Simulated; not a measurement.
# TmZn: the cost of one run

Program: an electronic-structure code. Level of theory: DFT PBE, scalar-relativistic, plane waves, PAW; 4f electrons in the core of a trivalent norm-conserving potential. These are calculated values, not measurements.

### Step 1. The structure to begin with

The structure is cubic, space group Pm-3m (No. 221). Conventional cell: a = 3.502 Å, b = 3.502 Å, c = 3.502 Å, α = 90.00°, β = 90.00°, γ = 90.00°. Tm (site symmetry m-3m) is surrounded by 8 Zn at 3.03 Å. Around Zn (site symmetry m-3m) lie 8 Tm at 3.03 Å.

As a file:

```
Tm Zn
1.0
     3.50177    0.00000    0.00000
     0.00000    3.50177    0.00000
     0.00000    0.00000    3.50177
Tm Zn
1 1
Direct
  0.00000 0.00000 0.00000
  0.50000 0.50000 0.50000
```

Recipe of the guess: species swapped into a database cell of LuZn (Pm-3m, No. 221), with Tm on the Lu sites. The dimensions are guesses.

### Step 2. The guess as it stands, on a coarse mesh

File input.yaml:

```yaml
crystal:
  lattice:
    - [3.5017664, 0.0, 0.0]
    - [0.0, 3.5017664, 0.0]
    - [0.0, 0.0, 3.5017664]
  atoms:
    - { symbol: Tm, position: [0.0, 0.0, 0.0] }
    - { symbol: Zn, position: [0.5, 0.5, 0.5] }
basis:
  ecutwfc: 690
kpoints:
  mp_grid: { grid: [6, 6, 6] }
hamiltonian:
  xc: pbe
  pseudopotentials:
    kind: paw
    paw: { Tm: "pseudopotentials/pbe/nc/lanthanide_3plus/Tm.nc.paw" }
scf:
  occupations: { method: gaussian, width: 0.1 }
  lower_state_search: "off"
output:
  forces: true
  stress: true
  eigenvalues: true
```

Started as:

```
$ dft run input.yaml --threads 1 --pin off --max-ram 2560MiB --backend cpu --events-out ev --progress --plain --runs-dir out
```

**Question.** How long does this run take on 1 thread of Intel Xeon at 2.50GHz (Skylake/Cascade Lake), shared host, and how much memory does it need?

About 4.2 s, with a peak of 0.33 GiB.
